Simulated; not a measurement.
**SbH2Cl (SbH2Cl): an energy map over bond length Sb1–H2 and bond length Sb1–H3**

Aim: map the energy of SbH2Cl (ClH₂Sb) over two coordinates, and find its wells, ridges and stiffness.

Program: an electronic-structure code. Level of theory: RKS r2SCAN0-D4/def2-TZVP. These are calculated values, not measurements.

## 1. The system as given

4 atoms, charge 0, spin multiplicity 1.

Atoms are counted from 1 here; the program's logs count them from 0.

Bond lengths: Sb1–H2 1.703 Å, Sb1–H3 1.703 Å, Sb1–Cl4 2.339 Å. Angles: H2–Sb1–H3 87.7°, H2–Sb1–Cl4 92.2°, H3–Sb1–Cl4 92.3°.

Coordinates:

```xyz
4
ClH2Sb
Sb    0.05789    0.11381    0.81418
H     1.45171    0.12094   -0.16388
H    -0.57003    1.33838   -0.18827
Cl   -0.93957   -1.57313   -0.46203
```

## 2. Relaxing the molecule

input.yaml

```yaml
crystal:
  periodic: [false, false, false]
  atoms:
    - { symbol: Sb, position_ang: [0.05789, 0.11381, 0.81418] }
    - { symbol: H, position_ang: [1.45171, 0.12094, -0.16388] }
    - { symbol: H, position_ang: [-0.57003, 1.33838, -0.18827] }
    - { symbol: Cl, position_ang: [-0.93957, -1.57313, -0.46203] }
basis:
  gaussian: { orbitals: def2-TZVP }
hamiltonian:
  xc: { name: r2SCAN0 }
  dispersion: d4
output:
  forces: true
relax:
  f_tol: 0.003
  max_steps: 120
```

Command:

```console
$ dft run input.yaml --threads 1 --pin off --max-ram 2560MiB --backend cpu --events-out ev --progress --plain --runs-dir out
```

What it wrote (excerpt; [...] marks lines left out):

```text
Warning: RAYON_NUM_THREADS=1 ignored (pool sized by the plan → 1); use --threads N
[...]
Functional definition: r2SCAN0
[...]
797 factors; their error is unknown
[...]
mean field -19094.61256598 eV, -701.7140690064 hartree, gradient 3.1e-5 eV, S^2 0.000000; 0 other end points of the search recorded, 0 dependent functions left out
[...]
reference -19094.61257449 eV, -701.7140693194 hartree; 21, 21 occupied and 78, 78 virtual orbitals, 797 factors
relax step   1: F+E_penalty+E_count = -19094.63242182 eV  Δ(F+E_penalty+E_count) = +0.000e0 eV  max|allowed force component| = 2.182e-1 eV/Å  Δτ_max = 0.0000 Å  (28 SCF iters, accepted)
[...]
relax step   5: F+E_penalty+E_count = -19094.64438086 eV  Δ(F+E_penalty+E_count) = -5.919e-5 eV  max|allowed force component| = 3.043e-3 eV/Å  Δτ_max = 0.0023 Å  (34 SCF iters, accepted)
[...]
relax step   6: F+E_penalty+E_count = -19094.64438332 eV  Δ(F+E_penalty+E_count) = -2.462e-6 eV  max|allowed force component| = 2.559e-4 eV/Å  Δτ_max = 0.0006 Å  (32 SCF iters, accepted)
797 factors; their error is unknown
[...]
mean field -19094.62455869 eV, -701.7145097303 hartree, gradient 7.9e-6 eV, S^2 0.000000; 1 other end points of the search recorded, 0 dependent functions left out
[...]
reference -19094.62456722 eV, -701.7145100439 hartree; 21, 21 occupied and 78, 78 virtual orbitals, 797 factors
Total energy: -19094.64439185 eV, -701.7152385857 hartree
Atom 0 at     0.059176     0.114441     0.782716 Å, force     0.000013     0.000023     0.000256 eV/Å
Atom 1 at     1.484390     0.120402    -0.149779 Å, force     0.000155     0.000016    -0.000075 eV/Å
Atom 2 at    -0.586534     1.365863    -0.175312 Å, force    -0.000057     0.000152    -0.000079 eV/Å
Atom 3 at    -0.957032    -1.600706    -0.457625 Å, force    -0.000111    -0.000191    -0.000102 eV/Å
Dipole moment:     0.214789     0.362935     0.282502 e Å
```

Wall time 26 s (1 thread of Arm Neoverse V2, shared host); peak memory 0.18 GiB.

Relaxation path: (the energy doesn't fall at every step)

```
step  energy from step 1 (eV)  largest force component (eV/Å)
   1                   0.0000                          0.2182
   2                   0.0264                          0.3839
   3                  -0.0092                          0.1945
   4                  -0.0119                          0.0259
   5                  -0.0120                          0.0030
   6                  -0.0120                          0.0003
```

Bonds that changed most:

```
   bond  before (Å)  after (Å)  change (Å)
Sb1–Cl4       2.339      2.348      +0.009
 Sb1–H3       1.703      1.703      +0.001
 Sb1–H2       1.703      1.703      +0.000
```

## 3. The grid

- bond length Sb1–H2: 13 values from 1.499 to 2.129 Å
- bond length Sb1–H3: 13 values from 1.499 to 2.129 Å

Nothing else is relaxed (all other coordinates rigid). Energies count from the relaxed molecule at the same level.

Below, 3 of the grid's runs; all are launched alike.

## 4. Grid point bond length Sb1–H2 = 1.551 Å, bond length Sb1–H3 = 2.129 Å

input.yaml

```yaml
crystal:
  periodic: [false, false, false]
  atoms:
    - { symbol: Sb, position_ang: [0.059176, 0.114441, 0.782716] }
    - { symbol: H, position_ang: [1.357047, 0.11987, -0.066461] }
    - { symbol: H, position_ang: [-0.747972, 1.678738, -0.414834] }
    - { symbol: Cl, position_ang: [-0.957032, -1.600706, -0.457625] }
basis:
  gaussian: { orbitals: def2-TZVP }
hamiltonian:
  xc: { name: r2SCAN0 }
  dispersion: d4
output:
  forces: true
```

Command:

```console
$ dft run input.yaml --threads 1 --pin off --max-ram 2560MiB --backend cpu --events-out ev --progress --plain --runs-dir out
```

What it wrote (excerpt; [...] marks lines left out):

```text
Warning: RAYON_NUM_THREADS=1 ignored (pool sized by the plan → 1); use --threads N
[...]
[... 1 set-up line as earlier in the session ...]
[...]
797 factors; their error is unknown
[...]
mean field -19093.64176735 eV, -701.6783928147 hartree, gradient 8.3e-5 eV, S^2 0.000000; 0 other end points of the search recorded, 0 dependent functions left out
[...]
reference -19093.64177603 eV, -701.6783931339 hartree; 21, 21 occupied and 78, 78 virtual orbitals, 797 factors
Total energy: -19093.66381749 eV, -701.6792031425 hartree
Atom 0 at     0.059176     0.114441     0.782716 Å, force    -3.751121     1.908216     0.176361 eV/Å
Atom 1 at     1.357047     0.119870    -0.066461 Å, force     2.569197     0.004204    -1.772332 eV/Å
Atom 2 at    -0.747972     1.678738    -0.414834 Å, force     1.084386    -1.941619     1.534511 eV/Å
Atom 3 at    -0.957032    -1.600706    -0.457625 Å, force     0.097538     0.029198     0.061459 eV/Å
Dipole moment:     0.327185     0.218363     0.332528 e Å
```

Wall time 3.8 s (1 thread of Arm Neoverse V2, shared host); peak memory 0.17 GiB.

Energy on the map's scale: 95 kJ/mol.

## 5. Grid point bond length Sb1–H2 = 1.814 Å, bond length Sb1–H3 = 1.709 Å

input.yaml

```yaml
crystal:
  periodic: [false, false, false]
  atoms:
    - { symbol: Sb, position_ang: [0.059176, 0.114441, 0.782716] }
    - { symbol: H, position_ang: [1.577125, 0.12079, -0.210454] }
    - { symbol: H, position_ang: [-0.588741, 1.37014, -0.178586] }
    - { symbol: Cl, position_ang: [-0.957032, -1.600706, -0.457625] }
basis:
  gaussian: { orbitals: def2-TZVP }
hamiltonian:
  xc: { name: r2SCAN0 }
  dispersion: d4
output:
  forces: true
```

Command:

```console
$ dft run input.yaml --threads 1 --pin off --max-ram 2560MiB --backend cpu --events-out ev --progress --plain --runs-dir out
```

What it wrote (excerpt; [...] marks lines left out):

```text
Warning: RAYON_NUM_THREADS=1 ignored (pool sized by the plan → 1); use --threads N
[...]
[... 1 set-up line as earlier in the session ...]
[...]
797 factors; their error is unknown
[...]
mean field -19094.54725643 eV, -701.7116689249 hartree, gradient 3.2e-5 eV, S^2 0.000000; 0 other end points of the search recorded, 0 dependent functions left out
[...]
reference -19094.54726499 eV, -701.7116692395 hartree; 21, 21 occupied and 78, 78 virtual orbitals, 797 factors
Total energy: -19094.56707005 eV, -701.7123970621 hartree
Atom 0 at     0.059176     0.114441     0.782716 Å, force     1.037986     0.018908    -0.760727 eV/Å
Atom 1 at     1.577125     0.120790    -0.210454 Å, force    -1.076453     0.020149     0.707795 eV/Å
Atom 2 at    -0.588741     1.370140    -0.178586 Å, force     0.040420    -0.062466     0.032750 eV/Å
Atom 3 at    -0.957032    -1.600706    -0.457625 Å, force    -0.001952     0.023410     0.020182 eV/Å
Dipole moment:     0.175430     0.358315     0.304289 e Å
```

It took 3.5 s on 1 thread of Arm Neoverse V2, shared host; peak memory 0.17 GiB.

Energy on the map's scale: 7 kJ/mol.

## 6. Point bond length Sb1–H2 = 1.709 Å, bond length Sb1–H3 = 1.709 Å

Changes to input.yaml since step 5:

```diff
@@ -4,3 +4,3 @@
     - { symbol: Sb, position_ang: [0.059176, 0.114441, 0.782716] }
-    - { symbol: H, position_ang: [1.577125, 0.12079, -0.210454] }
+    - { symbol: H, position_ang: [1.489261, 0.120423, -0.152966] }
     - { symbol: H, position_ang: [-0.588741, 1.37014, -0.178586] }
```

Command:

```console
$ dft run input.yaml --threads 1 --pin off --max-ram 2560MiB --backend cpu --events-out ev --progress --plain --runs-dir out
```

What it wrote (excerpt; [...] marks lines left out):

```text
Warning: RAYON_NUM_THREADS=1 ignored (pool sized by the plan → 1); use --threads N
[...]
[... 1 set-up line as earlier in the session ...]
[...]
797 factors; their error is unknown
[...]
mean field -19094.62407844 eV, -701.7144920815 hartree, gradient 2.6e-5 eV, S^2 0.000000; 0 other end points of the search recorded, 0 dependent functions left out
[...]
reference -19094.62408697 eV, -701.7144923951 hartree; 21, 21 occupied and 78, 78 virtual orbitals, 797 factors
Total energy: -19094.64390846 eV, -701.7152208213 hartree
Atom 0 at     0.059176     0.114441     0.782716 Å, force     0.036206     0.058282    -0.093684 eV/Å
Atom 1 at     1.489261     0.120423    -0.152966 Å, force    -0.070510     0.001504     0.045306 eV/Å
Atom 2 at    -0.588741     1.370140    -0.178586 Å, force     0.033549    -0.061078     0.046589 eV/Å
Atom 3 at    -0.957032    -1.600706    -0.457625 Å, force     0.000755     0.001292     0.001788 eV/Å
Dipole moment:     0.213561     0.360940     0.284719 e Å
```

It took 3.6 s on 1 thread of Arm Neoverse V2, shared host; peak memory 0.17 GiB.

That is 0.05 kJ/mol from the zero.

## 7. All points together

91 points were computed, 78 more follow by symmetry. Energies in kJ/mol, from the relaxed molecule at the same level:

| bond length Sb1–H3 (Å) ↓, bond length Sb1–H2 (Å) → | 1.499 | 1.551 | 1.604 | 1.656 | 1.709 | 1.761 | 1.814 | 1.866 | 1.919 | 1.971 | 2.024 | 2.076 | 2.129 |
| --- | --- | --- | --- | --- | --- | --- | --- | --- | --- | --- | --- | --- | --- |
| 2.129 | 114 | 95 | 82 | 76 | 74 | 76 | 81 | 89 | 98 | 109 | 121 | 134 | 147 |
| 2.076 | 100 | 81 | 69 | 62 | 60 | 62 | 68 | 75 | 85 | 96 | 108 | 120 | 134 |
| 2.024 | 88 | 68 | 56 | 49 | 48 | 50 | 55 | 62 | 72 | 83 | 95 | 108 | 121 |
| 1.971 | 75 | 56 | 44 | 37 | 35 | 38 | 43 | 50 | 60 | 71 | 83 | 96 | 109 |
| 1.919 | 65 | 45 | 33 | 26 | 25 | 27 | 32 | 39 | 49 | 60 | 72 | 85 | 98 |
| 1.866 | 55 | 35 | 23 | 17 | 15 | 17 | 22 | 30 | 39 | 50 | 62 | 75 | 89 |
| 1.814 | 47 | 28 | 15 | 9 | 7 | 10 | 15 | 22 | 32 | 43 | 55 | 68 | 81 |
| 1.761 | 42 | 23 | 10 | 4 | 2 | 4 | 10 | 17 | 27 | 38 | 50 | 62 | 76 |
| 1.709 | 40 | 20 | 8 | 2 | 0 | 2 | 7 | 15 | 25 | 35 | 48 | 60 | 74 |
| 1.656 | 41 | 22 | 10 | 3 | 2 | 4 | 9 | 17 | 26 | 37 | 49 | 62 | 76 |
| 1.604 | 48 | 28 | 16 | 10 | 8 | 10 | 15 | 23 | 33 | 44 | 56 | 69 | 82 |
| 1.551 | 60 | 41 | 28 | 22 | 20 | 23 | 28 | 35 | 45 | 56 | 68 | 81 | 95 |
| 1.499 | 79 | 60 | 48 | 41 | 40 | 42 | 47 | 55 | 65 | 75 | 88 | 100 | 114 |

On the same grid, largest force on an atom (eV/Å):

| bond length Sb1–H3 (Å) ↓, bond length Sb1–H2 (Å) → | 1.499 | 1.551 | 1.604 | 1.656 | 1.709 | 1.761 | 1.814 | 1.866 | 1.919 | 1.971 | 2.024 | 2.076 | 2.129 |
| --- | --- | --- | --- | --- | --- | --- | --- | --- | --- | --- | --- | --- | --- |
| 2.129 | 5.5 | 4.2 | 3.3 | 2.8 | 2.7 | 2.8 | 3.0 | 3.2 | 3.3 | 3.5 | 3.6 | 3.7 | 3.8 |
| 2.076 | 5.5 | 4.1 | 3.2 | 2.7 | 2.6 | 2.7 | 2.9 | 3.1 | 3.3 | 3.4 | 3.6 | 3.7 | 3.7 |
| 2.024 | 5.4 | 4.1 | 3.1 | 2.6 | 2.5 | 2.6 | 2.8 | 3.0 | 3.2 | 3.3 | 3.5 | 3.6 | 3.6 |
| 1.971 | 5.3 | 3.9 | 3.0 | 2.4 | 2.3 | 2.4 | 2.6 | 2.8 | 3.0 | 3.2 | 3.3 | 3.4 | 3.5 |
| 1.919 | 5.2 | 3.8 | 2.8 | 2.2 | 2.0 | 2.1 | 2.4 | 2.6 | 2.8 | 3.0 | 3.2 | 3.3 | 3.3 |
| 1.866 | 5.0 | 3.6 | 2.5 | 1.9 | 1.7 | 1.8 | 2.1 | 2.4 | 2.6 | 2.8 | 3.0 | 3.1 | 3.2 |
| 1.814 | 4.9 | 3.4 | 2.3 | 1.5 | 1.3 | 1.5 | 1.8 | 2.1 | 2.4 | 2.6 | 2.8 | 2.9 | 3.0 |
| 1.761 | 4.8 | 3.2 | 2.0 | 1.1 | 0.7 | 1.0 | 1.5 | 1.8 | 2.1 | 2.4 | 2.6 | 2.7 | 2.8 |
| 1.709 | 4.7 | 3.1 | 1.8 | 0.8 | 0.1 | 0.7 | 1.3 | 1.7 | 2.0 | 2.3 | 2.5 | 2.6 | 2.7 |
| 1.656 | 4.7 | 3.1 | 1.9 | 1.1 | 0.8 | 1.1 | 1.5 | 1.9 | 2.2 | 2.4 | 2.6 | 2.7 | 2.8 |
| 1.604 | 4.9 | 3.5 | 2.5 | 1.9 | 1.8 | 2.0 | 2.3 | 2.5 | 2.8 | 3.0 | 3.1 | 3.2 | 3.3 |
| 1.551 | 5.5 | 4.3 | 3.5 | 3.1 | 3.1 | 3.2 | 3.4 | 3.6 | 3.8 | 3.9 | 4.1 | 4.1 | 4.2 |
| 1.499 | 6.4 | 5.5 | 4.9 | 4.7 | 4.7 | 4.8 | 4.9 | 5.0 | 5.2 | 5.3 | 5.4 | 5.5 | 5.5 |

## 8. Summary of results

| quantity | value |
| --- | --- |
| lowest point | bond length Sb1–H2 = 1.709 Å, bond length Sb1–H3 = 1.709 Å, 0.05 kJ/mol |
| highest computed point | bond length Sb1–H2 = 2.129 Å, bond length Sb1–H3 = 2.129 Å, 147 kJ/mol above the lowest |
| largest force on an atom (eV/Å) | 0.1 at bond length Sb1–H2 = 1.709 Å, bond length Sb1–H3 = 1.709 Å to 6.4 at bond length Sb1–H2 = 1.499 Å, bond length Sb1–H3 = 1.499 Å; 0.1 at the lowest point |
| time for the whole task | 5.9 min on 1 thread, shared host |

**Reading.** The lowest computed point is at bond length Sb1–H2 = 1.709 Å, bond length Sb1–H3 = 1.709 Å, 0.05 kJ/mol from the relaxed molecule at the same level. No other kind of well shows on this grid. The highest computed point, bond length Sb1–H2 = 2.129 Å, bond length Sb1–H3 = 2.129 Å, lies 147 kJ/mol above the lowest. Round the minimum the two coordinates are nearly uncoupled.
